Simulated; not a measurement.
# ErTl3Br: properties of a relaxed candidate, part 2 of 2

The task, for ErTl3Br: see whether it has a gap, which orbitals make up the states near it and how charge is shared.

DFT PBE, scalar-relativistic, plane waves, PAW; 4f electrons in the core of a trivalent norm-conserving potential. The steps go on from the part before.

## 4. The same system, input altered

Contents of input.yaml:

```yaml
crystal:
  lattice:
    - [4.2357121211, 0.0, 0.0]
    - [0.0, 4.2357121211, 0.0]
    - [0.0, 0.0, 9.5174984556]
  atoms:
    - { symbol: Er, position: [0.0, 0.0, 0.0] }
    - { symbol: Tl, position: [0.5, 0.5, 0.1698972856] }
    - { symbol: Tl, position: [0.5, 0.5, 0.8301027144] }
    - { symbol: Tl, position: [0.5, 0.5, 0.5] }
    - { symbol: Br, position: [0.0, 0.0, 0.5] }
basis:
  ecutwfc: 770
kpoints:
  mp_grid: { grid: [10, 10, 4] }
hamiltonian:
  xc: pbe
  pseudopotentials:
    kind: paw
    paw: { Er: "pseudopotentials/pbe/nc/lanthanide_3plus/Er.nc.paw" }
scf:
  occupations: { method: gaussian, width: 0.1 }
  max_iter: 100
output:
  forces: true
  eigenvalues: true
  stress: true
total_charge: 6
```

Command:

```
dft run input.yaml --threads 1 --pin off --max-ram 2560MiB --backend cpu --events-out ev --progress --plain --runs-dir out
```

Log:

```text
Warning: RAYON_NUM_THREADS=1 ignored (pool sized by the plan → 1); use --threads N
Er: read from a norm-conserving record beside PAW files; such a site has no one-centre terms, and under a hybrid no exact exchange with its core (scaled_semilocal), whatever hamiltonian.pseudopotentials.frozen_core_exchange says
Engine: dft, x86_64-unknown-linux-gnu
Pseudopotentials: kind: paw
Pseudopotential: Er, nc, valence charge 11, recommended cutoff 761.918815 eV (normal), <dir>
Pseudopotential: Tl, paw, valence charge 13, recommended cutoff 420 eV (normal), Tl.paw
Pseudopotential: Br, paw, valence charge 7, recommended cutoff 420 eV (normal), Br.paw
Functional definition: PBE
  parameter kappa = 0.804
  parameter beta = 0.06672455060314922
  exchange = pbe_x(kappa = kappa, mu = beta*pi^2/3)
  correlation = pbe_c(beta = beta)
Crystal: 5 atoms, lattice volume = 170.756 Å³
Basis set: ecut = 770 eV, 8351 PW (Γ), exchange–correlation on 80×80×180 points (8 copies of the dense FFT grid, shifted against one another)
Bands: 31, of which v1, the nominal top of the filled ones, is band 26 counted from 1 (25 counted from 0)
Symmetry: 16 space group operations
Space group: P4/mmm (ITA 123), of the structure as read, at distance tolerance 5.5e-5 Å
k-points: 63 of 400
Non-local potential: Er, projectors of the file, l = 0: 2, l = 1: 2, l = 2: 2, l = 3: 1
Non-local potential: Tl, projectors of the file, l = 0: 2, l = 1: 2, l = 2: 2, l = 3: 1
Non-local potential: Br, projectors of the file, l = 0: 2, l = 1: 2, l = 2: 2
PAW form: soft (Blöchl's): semilocal exchange-correlation on the pseudo side does not see the compensation charge
PAW one-centre angular grid: Tl, 590 points (default); XC on 64 Gauss nodes
PAW one-centre angular grid: Br, 110 points (default); XC on 64 Gauss nodes
Initial density: superposition of atomic densities (chi_scale 0.1, normalization cell, long waves kept (reshape's long-wave potential 0.94 eV rms))
Initial wavefunctions: pseudopotential atomic-orbital guess
Functional: x = pbe(κ = 0.804, μ = 0.2195149727645171), c = pbe(β = 0.06672455060314922)
SCF iter   1: F=—  HF=-38433.842459 eV  |F-HF|=—  |Δ(HF+E_count)|=         —  Δρ=1.93e-1  dr2=2.72e2  ethr=3.10e-3  ⟨swp⟩=7.7  Hψ=10345  notcnv=0
preconditioner: auto → Kerker (q_TF=auto, 2.231 Å⁻¹)  [metal: Δε(μ)=0.030 eV  Ē_g=14.079 eV  σ=0.100 eV  W_gap=0.17  n_scr=38 (ndim 8)  ℏωp=18.6 eV  f_vac=0.000  D(μ)=3.69/eV (n_scr^D=16)]
SCF iter   2: F=—  HF=-38392.353103 eV  |F-HF|=—  |Δ(HF+E_count)|=    4.15e1  Δρ=8.27e-2  dr2=5.47e1  ethr=3.10e-3  ⟨swp⟩=4.1  Hψ=5650  notcnv=0  defer=37
SCF iter   3: F=—  HF=-38385.784623 eV  |F-HF|=—  |Δ(HF+E_count)|=    6.57e0  Δρ=5.82e-2  dr2=1.04e1  ethr=3.10e-3  ⟨swp⟩=4.4  Hψ=5196  notcnv=0  defer=4
SCF iter   4: F=—  HF=-38383.378945 eV  |F-HF|=—  |Δ(HF+E_count)|=    2.41e0  Δρ=1.75e-2  dr2=1.09e0  ethr=3.10e-3  ⟨swp⟩=3.0  Hψ=4813  notcnv=0  defer=54
SCF iter   5: F=—  HF=-38383.410002 eV  |F-HF|=—  |Δ(HF+E_count)|=   3.11e-2  Δρ=2.24e-2  dr2=2.89e0  ethr=2.13e-3  ⟨swp⟩=2.3  Hψ=4128  notcnv=0  defer=57  recentre
SCF iter   6: F=—  HF=-38383.304062 eV  |F-HF|=—  |Δ(HF+E_count)|=   1.06e-1  Δρ=9.46e-3  dr2=3.56e-1  ethr=2.13e-3  ⟨swp⟩=2.0  Hψ=2285  notcnv=0  defer=57
SCF iter   7: F=—  HF=-38383.305888 eV  |F-HF|=—  |Δ(HF+E_count)|=   1.83e-3  Δρ=5.47e-3  dr2=1.66e-1  ethr=6.98e-4  ⟨swp⟩=2.8  Hψ=3522  notcnv=0  defer=57
SCF iter   8: F=—  HF=-38383.301088 eV  |F-HF|=—  |Δ(HF+E_count)|=   4.80e-3  Δρ=1.68e-3  dr2=2.15e-2  ethr=3.25e-4  ⟨swp⟩=2.1  Hψ=2041  notcnv=0  defer=57
SCF iter   9: F=—  HF=-38383.300713 eV  |F-HF|=—  |Δ(HF+E_count)|=   3.75e-4  Δρ=6.39e-4  dr2=2.03e-3  ethr=4.22e-5  ⟨swp⟩=1.7  Hψ=2215  notcnv=0  defer=57
SCF iter  10: F=—  HF=-38383.300771 eV  |F-HF|=—  |Δ(HF+E_count)|=   5.75e-5  Δρ=1.43e-4  dr2=8.51e-5  ethr=3.98e-6  ⟨swp⟩=1.8  Hψ=2424  notcnv=0  defer=57
SCF iter  11: F=—  HF=-38383.300741 eV  |F-HF|=—  |Δ(HF+E_count)|=   2.94e-5  Δρ=4.30e-5  dr2=1.04e-5  ethr=1.67e-7  ⟨swp⟩=2.2  Hψ=3034  notcnv=0  defer=57
SCF iter  12: F=—  HF=-38383.300745 eV  |F-HF|=—  |Δ(HF+E_count)|=   4.20e-6  Δρ=4.01e-5  dr2=1.14e-5  ethr=2.04e-8  ⟨swp⟩=2.0  Hψ=2961  notcnv=0  defer=57
SCF iter  13: F=-38383.300746 eV  HF=-38383.300746 eV  |F-HF|=2.95e-8  |Δ(HF+E_count)|=   2.30e-7  Δρ=4.28e-6  dr2=8.66e-8  ethr=1.96e-10  ⟨swp⟩=11.4  Hψ=12231  notcnv=0
SCF 1 converged in 13 iterations: F = -38383.300746 eV  dr2 = 8.66e-8
SCF converged after 13 iterations
Free energy (F): -38383.300746 eV
Harris-Foulkes:  -38383.300746 eV  (|F-HF|=2.95e-8)
Internal energy: -38383.281406 eV  (E = F + TS)
E sigma→0 (E₀):  -38383.291076 eV
Entropy (-TS):   -0.019340 eV (-3.868 meV/atom)
Fermi energy:    5.367052 eV
--- Per-component energies (eV) ---
  E_band       = -316.364880
  E_kinetic    = 1361.881325
  E_local      = -4169.019702  (includes V_loc(G=0)·N_el)
  E_nonlocal   = 1003.184582
  E_hartree    = 1490.057280
  E_xc         = -1208.411956
  E_vxc        = -657.901776  (∫ρ·V_xc dr)
  E_paw        = -32741.108026  (= ΣΔE_a)
  E_vpaw       = -834.620538  (= ΣTr[D̂ρ^β])
  E_aug_tail   = 0.000007  (compensation charges beyond the density's cutoff)
  E_ewald      = -4119.864916
  E_smearing   = -0.019340  (= −TS)
  E_closure    = -0.000000  (closes the sum)
  E_deformation_potential = 75.482771  (in the stress; not in F)
  Σ components = -38383.300746   (vs F -38383.300746, Δ=0.00e0)
--- Forces (eV/Å), atoms counted from 1 ---
  atom   1  Er     0.00000000     0.00000000     0.00000000
  atom   2  Tl    -0.00000000     0.00000000     1.77505813
  atom   3  Tl     0.00000000     0.00000000    -1.77505813
  atom   4  Tl     0.00000000    -0.00000000     0.00000000
  atom   5  Br     0.00000000     0.00000000     0.00000000
  max |Σ_I F_I| component: 2.22e-16 eV/Å
--- Stress (GPa, compression-positive) ---
        6.823068       0.000000       0.000000
        0.000000       6.823068       0.000000
        0.000000       0.000000       8.523719
  P = ⅓ Tr σ = 7.3900 GPa (73.900 kbar)
--- Band table (eV; the first three rows and the last of 63) ---
  k-point 0: bands = ["-47.1434", "-20.7133", "-20.7133", "-20.6726", "-7.8266", "-4.5755", "-4.3043", "-4.3043", "-4.2845", "-4.2425", "-4.2413", "-4.2061", "-4.1386", "-4.1386", "-4.1054", "-3.0971", "-3.0065", "-3.0065", "-2.9883", "-2.9858", "-0.6472", "1.5901", "3.1519", "4.4550", "4.4550", "5.0511", "6.5393", "7.0050", "7.8295", "7.8295", "8.4177"]
  k-point 1: bands = ["-47.1434", "-20.7133", "-20.7133", "-20.6726", "-7.8266", "-4.5436", "-4.3086", "-4.3086", "-4.2844", "-4.2425", "-4.2414", "-4.2062", "-4.1484", "-4.1332", "-4.1332", "-3.0874", "-3.0077", "-3.0077", "-2.9883", "-2.9858", "-0.6594", "1.5208", "3.4612", "4.4550", "4.4550", "4.8928", "6.5393", "6.7675", "7.8314", "7.8314", "8.4177"]
  k-point 2: bands = ["-47.1434", "-20.7133", "-20.7133", "-20.6726", "-7.8265", "-4.5035", "-4.3128", "-4.3128", "-4.2843", "-4.2424", "-4.2415", "-4.2062", "-4.1992", "-4.1280", "-4.1280", "-3.0780", "-3.0089", "-3.0089", "-2.9883", "-2.9858", "-0.6716", "1.4640", "3.9108", "4.4551", "4.4551", "4.5723", "6.5393", "6.5465", "7.8334", "7.8334", "8.4177"]
  k-point 62: bands = ["-47.1420", "-20.7444", "-20.7444", "-20.6666", "-7.6769", "-4.4733", "-4.3475", "-4.3475", "-4.3041", "-4.2520", "-4.1538", "-4.1501", "-4.1501", "-4.1368", "-4.1177", "-3.0922", "-3.0313", "-3.0313", "-2.8562", "-2.7538", "0.6983", "2.2389", "3.4881", "3.4881", "4.3441", "5.2927", "6.3823", "6.3823", "6.6033", "6.6033", "7.0515"]
```

Run time: 76 s. Hardware: 1 thread of Intel Xeon at 2.70GHz, shared host; peak memory 0.88 GiB.

## 5. Checking the result

The program finished normally, with warnings (mixed paw set). Convergence says nothing about whether the input makes sense.

Look at the input: total_charge is 6. The net charge is not the one intended, so the run treats another number of electrons.

The way back: delete total_charge (the default then holds).

```tsv
run	ending	energy change	pressure (GPa)	gap (eV)	force (eV/Å)	cycles	time
step 3	converged	-	0.0	0.00	0.00	12	3.3 min
altered	converged	not comparable	7.4	0.00	1.78	13	76 s
```

A change of charge puts the total energy on another scale; the pressure goes from 0.0 to 7.4 GPa and the largest force goes from 0.00 to 1.78 eV/Å. A charged periodic cell is neutralised by a uniform background, so its energy and pressure also depend on the cell's size.

## 6. What came out

This closing draws on all 2 parts.

| quantity | value |
| --- | --- |
| gap | none (metal) |
| states at the Fermi level | 4.74 per eV per cell |

What this shows: It comes out metallic. Of the projected weight within 0.25 eV of the Fermi level, the largest part is Tl 6p (50 %) and Er 5d (38 %). These runs have no spin-orbit coupling; with Er, Tl it would split and shift bands. Spin polarisation is off in the runs that give these values; a magnetic solution could lie lower. The lanthanide's 4f electrons sit in the core of its potential, so it is trivalent by construction and shows no f bands or moments.

